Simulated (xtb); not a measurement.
# CH9AsNSi2 (SMILES C[As]([SiH2])[SiH2]N): GFN1-xTB

What is the vertical doublet–quartet gap of CH9AsNSi2 at GFN1-xTB? 

The calculation is run with xtb 6.7.1.

17 further runs of the same task are left out: 17 set aside as unsound or not needed.

## (1) The molecule

The species is CH9AsNSi2 (14 atoms), meant as a doublet with charge 0. As SMILES, `C[As]([SiH2])[SiH2]N`. The shape comes from GFN2-xTB, which is rough for such elements, and wasn't checked as a minimum. This is one conformer, not always the lowest.

Bond lengths: C1–As2 1.977 Å, As2–Si3 2.333 Å, As2–Si4 2.334 Å, Si4–N5 1.733 Å, C1–H6 1.091 Å, C1–H7 1.090 Å, C1–H8 1.090 Å, Si3–H9 1.477 Å, Si3–H10 1.481 Å, Si4–H11 1.471 Å, Si4–H12 1.474 Å, N5–H13 1.007 Å, N5–H14 1.008 Å. Some angles: C1–As2–Si3 96.4°, C1–As2–Si4 95.9°, Si3–As2–Si4 95.7°, As2–Si4–N5 114.7°, As2–C1–H6 110.6°, As2–C1–H7 112.2°, As2–C1–H8 109.4°, As2–Si3–H9 111.4°, As2–Si3–H10 116.1°, As2–Si4–H11 110.7°.

## (2) Energy and gradient at GFN1-xTB

xcontrol reads:

```
$chrg 0
$spin 1
$end
```

mol.xyz reads:

```xyz
14
CH9AsNSi2
C     -1.71965000     0.43048000     1.22677000
As     0.24005000     0.65033000     1.09017000
Si     0.21686000     2.04286000    -0.78168000
Si     0.62000000    -1.32565000    -0.09313000
N      2.21504000    -1.47850000    -0.75376000
H     -2.18180000     1.34190000     1.60971000
H     -2.17517000     0.19093000     0.26547000
H     -1.94661000    -0.37734000     1.92286000
H     -0.38144000     3.35673000    -0.46890000
H     -0.55721000     1.55674000    -1.94646000
H      0.47458000    -2.49528000     0.78622000
H     -0.25962000    -1.49438000    -1.26384000
H      2.97996000    -1.55727000    -0.10328000
H      2.47501000    -0.84156000    -1.49015000
```

Run with:

```
$ xtb mol.xyz --grad --gfn 1 --json -I xcontrol | tee xtb.out
```

What it wrote:

```text
* xtb version 6.7.1
[...]
          :  # basis functions                  56          :
[...]
          :  # electrons                        31          :
[...]
          :  Hamiltonian                  GFN1-xTB          :
[...]
          :  net charge                          0          :
          :  unpaired electrons                  1          :
[...]
   *** convergence criteria satisfied after 12 iterations ***
[...]
         ::                     SUMMARY                     ::
         :::::::::::::::::::::::::::::::::::::::::::::::::::::
         :: total energy             -16.210149061801 Eh    ::
         :: gradient norm              0.030861882865 Eh/a0 ::
         :: HOMO-LUMO gap              2.501560721323 eV    ::
         ::.................................................::
         :: SCC energy               -16.354643014365 Eh    ::
         :: -> electrostatic           0.023135980322 Eh    ::
         :: repulsion energy           0.151183960703 Eh    ::
         :: dispersion energy         -0.006690008139 Eh    ::
         :: halogen bond corr.         0.000000000000 Eh    ::
         :: add. restraining           0.000000000000 Eh    ::
         :: total charge               0.000000000000 e     ::
         :::::::::::::::::::::::::::::::::::::::::::::::::::::
[...]
        16        1.0000           -0.3180068              -8.6534 (HOMO)
        17                         -0.2260761              -6.1518 (LUMO)
[...]
     #   Z sym  total        # sym  WBO       # sym  WBO       # sym  WBO
 ---------------------------------------------------------------------------
     1   6 C    3.994 --     6 H    0.987     8 H    0.985     7 H    0.983
                             2 As   0.910
     2  33 As   3.258 --     3 Si   1.215     4 Si   0.982     1 C    0.910
     3  14 Si   3.360 --     2 As   1.215     9 H    0.936    10 H    0.931
                             4 Si   0.159
     4  14 Si   4.471 --     5 N    1.320     2 As   0.982    11 H    0.928
                            12 H    0.922     3 Si   0.159
     5   7 N    3.182 --     4 Si   1.320    13 H    0.910    14 H    0.909
     6   1 H    1.006 --     1 C    0.987
     7   1 H    1.001 --     1 C    0.983
     8   1 H    1.006 --     1 C    0.985
     9   1 H    1.000 --     3 Si   0.936
    10   1 H    1.001 --     3 Si   0.931
[...]
          | TOTAL ENERGY              -16.210149061801 Eh   |
          | GRADIENT NORM               0.030861882865 Eh/α |
          | HOMO-LUMO GAP               2.501560721323 eV   |
           -------------------------------------------------
[...]
```

Standard error:

```text
normal termination of xtb
```

It took 0.042 s on 1 thread of Intel Xeon Platinum 8375C at 2.90GHz (Ice Lake), shared host.

## (3) The quartet, same level

start.xyz reads:

```xyz
14

C     -1.71965000     0.43048000     1.22677000
As     0.24005000     0.65033000     1.09017000
Si     0.21686000     2.04286000    -0.78168000
Si     0.62000000    -1.32565000    -0.09313000
N      2.21504000    -1.47850000    -0.75376000
H     -2.18180000     1.34190000     1.60971000
H     -2.17517000     0.19093000     0.26547000
H     -1.94661000    -0.37734000     1.92286000
H     -0.38144000     3.35673000    -0.46890000
H     -0.55721000     1.55674000    -1.94646000
H      0.47458000    -2.49528000     0.78622000
H     -0.25962000    -1.49438000    -1.26384000
H      2.97996000    -1.55727000    -0.10328000
H      2.47501000    -0.84156000    -1.49015000
```

Run with:

```
$ xtb start.xyz --gfn 1 --grad -c 0 -u 3 > out.txt
```

What it wrote:

```text
* xtb version 6.7.1
[...]
          :  # basis functions                  56          :
[...]
          :  # electrons                        31          :
[...]
          :  Hamiltonian                  GFN1-xTB          :
[...]
          :  net charge                          0          :
          :  unpaired electrons                  3          :
[...]
   *** convergence criteria satisfied after 13 iterations ***
[...]
         ::                     SUMMARY                     ::
         :::::::::::::::::::::::::::::::::::::::::::::::::::::
         :: total energy             -16.047735080763 Eh    ::
         :: gradient norm              0.072509144051 Eh/a0 ::
         :: HOMO-LUMO gap              0.530569205802 eV    ::
         ::.................................................::
         :: SCC energy               -16.192229033327 Eh    ::
         :: -> electrostatic           0.021266335815 Eh    ::
         :: repulsion energy           0.151183960703 Eh    ::
         :: dispersion energy         -0.006690008139 Eh    ::
         :: halogen bond corr.         0.000000000000 Eh    ::
         :: add. restraining           0.000000000000 Eh    ::
         :: total charge              -0.000000000001 e     ::
         :::::::::::::::::::::::::::::::::::::::::::::::::::::
[...]
        17        1.0000           -0.2251541              -6.1268 (HOMO)
        18        0.0000           -0.2056561              -5.5962 (LUMO)
[...]
     #   Z sym  total        # sym  WBO       # sym  WBO       # sym  WBO
 ---------------------------------------------------------------------------
     1   6 C    3.950 --     8 H    0.975     6 H    0.969     7 H    0.952
                             2 As   0.844
     2  33 As   3.344 --     3 Si   1.215     4 Si   0.987     1 C    0.844
     3  14 Si   3.438 --     2 As   1.215     9 H    0.931    10 H    0.917
                             4 Si   0.192
     4  14 Si   4.517 --     5 N    1.276     2 As   0.987    11 H    0.917
                            12 H    0.902     3 Si   0.192
     5   7 N    3.249 --     4 Si   1.276    13 H    0.910    14 H    0.908
     6   1 H    1.010 --     1 C    0.969
     7   1 H    1.030 --     1 C    0.952
     8   1 H    1.036 --     1 C    0.975
     9   1 H    1.000 --     3 Si   0.931
    10   1 H    1.003 --     3 Si   0.917
[...]
          | TOTAL ENERGY              -16.047735080763 Eh   |
          | GRADIENT NORM               0.072509144051 Eh/α |
          | HOMO-LUMO GAP               0.530569205802 eV   |
           -------------------------------------------------
[...]
```

Standard error:

```text
normal termination of xtb
```

Wall time 0.042 s (1 thread of Intel Xeon Platinum 8375C at 2.90GHz (Ice Lake), shared host).

## (4) Results

At GFN1-xTB:

```
                                        quantity          value
                           doublet: total energy   -16.21015 Eh
                          doublet: dipole moment         1.12 D
            doublet: HOMO energy (partly filled)       -8.65 eV
                            doublet: LUMO energy       -6.15 eV
                      doublet: dispersion energy  -17.56 kJ/mol
               doublet: largest force on an atom     0.774 eV/Å
                           quartet: total energy   -16.04774 Eh
                          quartet: dipole moment         1.16 D
            quartet: HOMO energy (partly filled)       -6.13 eV
                            quartet: LUMO energy       -5.60 eV
                      quartet: dispersion energy  -17.56 kJ/mol
               quartet: largest force on an atom     2.347 eV/Å
vertical energy of the quartet above the doublet       4.420 eV
```

In words: The method runs without spin polarisation, so open shells lack the exchange term that lowers high spin: such gaps come out too high and can have the wrong sign. The largest force (doublet) is 0.77 eV/Å: the shape isn't a stationary point for this species at this level. At this shape the quartet lies 4.42 eV (102 kcal/mol) above the doublet.
